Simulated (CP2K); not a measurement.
**AlBSnSiH7F (SMILES B[SiH](F)[SnH2][AlH2]): GFN2-xTB**

Aim: the energy difference between two shapes of AlBSnSiH7F at GFN2-xTB, from 2 runs. 

Program for the calculation: CP2K 2026.2.

4 further runs of the same task are left out: 2 that didn't finish, 2 set aside as unsound or not needed.

## (1) The system as given

AlBSnSiH7F: 12 atoms, total charge 0, spin state singlet. As SMILES, `B[SiH](F)[SnH2][AlH2]`. The shape comes from a force field and isn't a relaxed structure. This is one conformer, not always the lowest.

Bond lengths: B1–Si2 1.879 Å, Si2–F3 1.664 Å, Si2–Sn4 2.527 Å, Sn4–Al5 2.642 Å, B1–H6 1.254 Å, B1–H7 1.165 Å, Si2–H8 1.455 Å, Sn4–H9 1.773 Å, Sn4–H10 1.679 Å, Al5–H11 1.618 Å, Al5–H12 1.601 Å. Some angles: B1–Si2–F3 108.8°, B1–Si2–Sn4 111.2°, F3–Si2–Sn4 107.8°, Si2–Sn4–Al5 108.2°, B1–Si2–H8 110.4°, F3–Si2–H8 109.0°, Sn4–Si2–H8 109.5°, Si2–B1–H6 120.3°, Si2–B1–H7 123.4°, Si2–Sn4–H9 105.8°.

## (2) Energy and gradient at GFN2-xTB

Input file molecule.pdb:

```
HETATM    1 B    MOL A   1      -1.367  -0.192   1.786  1.00  0.00           B
HETATM    2 Si   MOL A   1       0.350  -0.824   1.358  1.00  0.00          SI
HETATM    3 F    MOL A   1       1.480   0.147   2.098  1.00  0.00           F
HETATM    4 Sn   MOL A   1       0.764  -0.733  -1.133  1.00  0.00          SN
HETATM    5 Al   MOL A   1       0.195   1.706  -1.975  1.00  0.00          AL
HETATM    6 H    MOL A   1      -1.717   0.966   1.454  1.00  0.00           H
HETATM    7 H    MOL A   1      -2.170  -0.836   2.332  1.00  0.00           H
HETATM    8 H    MOL A   1       0.520  -2.190   1.828  1.00  0.00           H
HETATM    9 H    MOL A   1      -0.416  -1.839  -1.859  1.00  0.00           H
HETATM   10 H    MOL A   1       2.341  -1.183  -1.494  1.00  0.00           H
HETATM   11 H    MOL A   1      -1.255   2.362  -1.681  1.00  0.00           H
HETATM   12 H    MOL A   1       1.351   2.562  -2.679  1.00  0.00           H
END
```

Input file run.inp:

```
&GLOBAL
   PROJECT_NAME run
   RUN_TYPE ENERGY_FORCE
   PRINT_LEVEL MEDIUM
&END

&FORCE_EVAL
   METHOD QS
   &DFT
      &QS
         METHOD XTB
         EPS_DEFAULT 1.0E-10
         &XTB
            GFN_TYPE TBLITE
            &TBLITE
               METHOD GFN2
            &END
            CHECK_ATOMIC_CHARGES F
         &END
      &END
      &POISSON
         PERIODIC NONE
         POISSON_SOLVER ANALYTIC
      &END
      &SCF
         SCF_GUESS ATOMIC
         EPS_SCF 1.0E-07
         MAX_SCF 150
         ADDED_MOS 4
         &DIAGONALIZATION
            ALGORITHM STANDARD
         &END
         &MIXING
            METHOD DIRECT_P_MIXING
            ALPHA 0.4
         &END
         &SMEAR ON
            METHOD FERMI_DIRAC
            ELECTRONIC_TEMPERATURE [K] 300
         &END
      &END
      &PRINT
         &MOMENTS
            PERIODIC F
            REFERENCE COM
            MAX_MOMENT 1
         &END
         &MO ON
            ENERGIES T
            OCCUPATION_NUMBERS T
            NDIGITS 6
            &EACH
               QS_SCF 0
            &END
            ADD_LAST NUMERIC
         &END
         &HIRSHFELD OFF
         &END
      &END
   &END
   &SUBSYS
      &CELL
         ABC 14.5 14.8 15
         PERIODIC NONE
      &END
      &TOPOLOGY
         COORD_FILE_NAME molecule.pdb
         COORD_FILE_FORMAT PDB
         CONN_FILE_FORMAT OFF
         &CENTER_COORDINATES
         &END
      &END
   &END
   &PRINT
      &FORCES ON
      &END
   &END
&END
```

Started as:

```
$ OMP_NUM_THREADS=1 cp2k.psmp -i run.inp > run.out 2>&1
```

Standard output, shortened:

```text
CP2K| version string:                                       CP2K version 2026.2
[...]
 GLOBAL| Method name                                                        CP2K
[...]
 GLOBAL| Run type                                                   ENERGY_FORCE
[...]
                             - Atoms:                                         12
[...]
                             - Spherical basis functions:                     42
[...]
 Number of electrons:                                                         28
[...]
  *** SCF run converged in    29 steps ***
[...]
  Fermi energy:                                                -0.33923536145395
[...]
 TB_DIPOLE| Moment [Debye]         -0.91822266      -1.35017168      -0.31356935
 TB_DIPOLE| Derivative [a.u.]       0.00000000       0.00000000       0.00000000
[...]
 ENERGY| Total FORCE_EVAL ( QS ) energy [hartree]            -14.440374165946572
 FORCES| Atomic forces [hartree/bohr]
 FORCES|   Atom     x               y               z               |f|
 FORCES|      1 -2.85355494E-02  4.00057578E-02 -3.75213872E-03   4.92830273E-02
 FORCES|      2  1.96933270E-02 -1.50516596E-03  1.06770412E-02   2.24519902E-02
 FORCES|      3 -1.00915611E-02 -1.40347443E-02 -9.61438079E-03   1.97800397E-02
 FORCES|      4 -1.46807577E-02  1.09257186E-02 -4.08144888E-03   1.87497786E-02
 FORCES|      5 -4.66491019E-05  5.32173888E-03 -3.60974178E-03   6.43065445E-03
 FORCES|      6  7.14223582E-03 -2.58560667E-02  8.30115820E-03   2.80794755E-02
 FORCES|      7 -5.14209631E-04 -6.45430906E-04 -1.55523942E-03   1.76061417E-03
 FORCES|      8  1.05528263E-02 -2.40390891E-03  2.78289553E-03   1.11752149E-02
 FORCES|      9  1.20326657E-02  1.79718379E-03  3.05217826E-03   1.25431537E-02
 FORCES|     10  2.12953402E-03 -7.49560481E-03 -3.76128913E-03   8.65253157E-03
 FORCES|     11  1.05187126E-02 -4.01401357E-03 -1.96782891E-03   1.14292594E-02
 FORCES|     12 -8.20057464E-03 -2.09546392E-03  3.52879443E-03   9.17021175E-03
 FORCES| Sum     5.55111512E-17 -2.90566182E-17 -3.90312782E-18
[...]
```

It took 1.3 s on 1 thread of Intel Xeon Platinum 8259CL at 2.50GHz (Skylake/Cascade Lake), shared host; peak memory 0.19 GiB.

## (3) The distorted shape

Input file molecule.pdb:

```
HETATM    1 B    MOL A   1      -1.401  -0.148   1.809  1.00  0.00           B
HETATM    2 Si   MOL A   1       0.344  -0.749   1.294  1.00  0.00          SI
HETATM    3 F    MOL A   1       1.468   0.091   2.176  1.00  0.00           F
HETATM    4 Sn   MOL A   1       0.871  -0.694  -1.091  1.00  0.00          SN
HETATM    5 Al   MOL A   1       0.202   1.670  -2.026  1.00  0.00          AL
HETATM    6 H    MOL A   1      -1.737   0.998   1.484  1.00  0.00           H
HETATM    7 H    MOL A   1      -2.209  -0.804   2.345  1.00  0.00           H
HETATM    8 H    MOL A   1       0.571  -2.176   1.839  1.00  0.00           H
HETATM    9 H    MOL A   1      -0.327  -1.826  -1.822  1.00  0.00           H
HETATM   10 H    MOL A   1       2.282  -1.199  -1.434  1.00  0.00           H
HETATM   11 H    MOL A   1      -1.215   2.363  -1.847  1.00  0.00           H
HETATM   12 H    MOL A   1       1.308   2.520  -2.657  1.00  0.00           H
END
```

Input file qs.inp:

```
&GLOBAL
  PROJECT_NAME qs
  RUN_TYPE ENERGY_FORCE
  PRINT_LEVEL MEDIUM
&END GLOBAL

&FORCE_EVAL
  METHOD Quickstep
  &DFT
    &QS
      METHOD XTB
      EPS_DEFAULT 1.0E-10
      &XTB
        GFN_TYPE TBLITE
        &TBLITE
          METHOD GFN2
        &END TBLITE
        CHECK_ATOMIC_CHARGES F
      &END XTB
    &END QS
    &POISSON
      PERIODIC NONE
      POISSON_SOLVER ANALYTIC
    &END POISSON
    &SCF
      SCF_GUESS ATOMIC
      EPS_SCF 1.0E-07
      MAX_SCF 150
      ADDED_MOS 4
      &DIAGONALIZATION
        ALGORITHM STANDARD
      &END DIAGONALIZATION
      &MIXING
        METHOD DIRECT_P_MIXING
        ALPHA 0.4
      &END MIXING
      &SMEAR ON
        METHOD FERMI_DIRAC
        ELECTRONIC_TEMPERATURE [K] 300
      &END SMEAR
    &END SCF
    &PRINT
      &MOMENTS
        PERIODIC F
        REFERENCE COM
        MAX_MOMENT 1
      &END MOMENTS
      &MO ON
        ENERGIES T
        OCCUPATION_NUMBERS T
        NDIGITS 6
        &EACH
          QS_SCF 0
        &END EACH
        ADD_LAST NUMERIC
      &END MO
      &HIRSHFELD OFF
      &END HIRSHFELD
    &END PRINT
  &END DFT
  &SUBSYS
    &CELL
      ABC 14.5 14.7 15
      PERIODIC NONE
    &END CELL
    &TOPOLOGY
      COORD_FILE_NAME molecule.pdb
      COORD_FILE_FORMAT PDB
      CONN_FILE_FORMAT OFF
      &CENTER_COORDINATES
      &END CENTER_COORDINATES
    &END TOPOLOGY
  &END SUBSYS
  &PRINT
    &FORCES ON
    &END FORCES
  &END PRINT
&END FORCE_EVAL
```

Started as:

```
$ OMP_NUM_THREADS=1 cp2k.psmp -i qs.inp > qs.out 2>&1
```

Standard output, shortened:

```text
CP2K| version string:                                       CP2K version 2026.2
[...]
 GLOBAL| Method name                                                        CP2K
[...]
 GLOBAL| Run type                                                   ENERGY_FORCE
[...]
                             - Atoms:                                         12
[...]
                             - Spherical basis functions:                     42
[...]
 Number of electrons:                                                         28
[...]
  *** SCF run converged in    29 steps ***
[...]
  Fermi energy:                                                -0.34139837275363
[...]
 TB_DIPOLE| Moment [Debye]         -0.80979441      -1.19387951      -0.55628153
 TB_DIPOLE| Derivative [a.u.]       0.00000000       0.00000000       0.00000000
[...]
 ENERGY| Total FORCE_EVAL ( QS ) energy [hartree]            -14.433018463339808
 FORCES| Atomic forces [hartree/bohr]
 FORCES|   Atom     x               y               z               |f|
 FORCES|      1 -1.57564236E-02  3.00682619E-02 -8.83055878E-03   3.50762602E-02
 FORCES|      2  9.53463378E-03 -2.68450102E-02  4.34354791E-02   5.19442457E-02
 FORCES|      3 -9.17310565E-03 -7.21399358E-03 -1.15660652E-02   1.64305032E-02
 FORCES|      4 -5.64804877E-02  2.04973339E-02 -1.35412759E-02   6.15918204E-02
 FORCES|      5 -4.00891075E-03  1.01608812E-03 -3.10923818E-04   4.14734543E-03
 FORCES|      6  4.51096859E-03 -2.13697041E-02  8.48225208E-03   2.34299315E-02
 FORCES|      7  3.45207387E-03  1.00442717E-03 -1.97610212E-03   4.10251966E-03
 FORCES|      8  3.03803317E-03  1.79562468E-02 -7.55976763E-03   1.97181777E-02
 FORCES|      9  1.49448487E-02  6.23218444E-03  6.56775583E-03   1.74735241E-02
 FORCES|     10  4.23648611E-02 -2.14644485E-02 -1.19686001E-02   4.89770497E-02
 FORCES|     11  5.96883625E-03 -4.61383069E-03  1.37887240E-05   7.54417855E-03
 FORCES|     12  1.60467227E-03  4.73244470E-03 -2.74598226E-03   5.70187903E-03
 FORCES| Sum    -1.39211559E-16 -9.71445147E-17  6.24500451E-17
[...]
```

It took 1.1 s on 1 thread of Intel Xeon Platinum 8259CL at 2.50GHz (Skylake/Cascade Lake), shared host; peak memory 0.19 GiB.

## (4) Results

Level: GFN2-xTB.

| quantity | value |
| --- | --- |
| first shape: total energy | -14.44037 Eh |
| first shape: dipole moment (from atomic charges alone) | 1.66 D |
| first shape: HOMO energy | -10.09 eV |
| first shape: LUMO energy | -8.38 eV |
| first shape: HOMO–LUMO gap | 1.71 eV |
| first shape: largest force on an atom | 2.534 eV/Å |
| distorted shape: total energy | -14.43302 Eh |
| distorted shape: dipole moment (from atomic charges alone) | 1.55 D |
| distorted shape: HOMO energy | -10.20 eV |
| distorted shape: LUMO energy | -8.41 eV |
| distorted shape: HOMO–LUMO gap | 1.79 eV |
| distorted shape: largest force on an atom | 3.167 eV/Å |
| energy change with the atoms displaced | 0.200 eV |

With the atoms displaced the energy rises by 0.20 eV (4.6 kcal/mol). The first shape isn't relaxed at this level, so the change isn't measured from a minimum. The largest force (first shape) is 2.53 eV/Å: the shape isn't a stationary point for this species at this level. The dipole (first shape) comes from point charges on the atoms alone, without atomic dipoles, so it is partial. The dipole (distorted shape) comes from point charges on the atoms alone, without atomic dipoles, so it is partial.
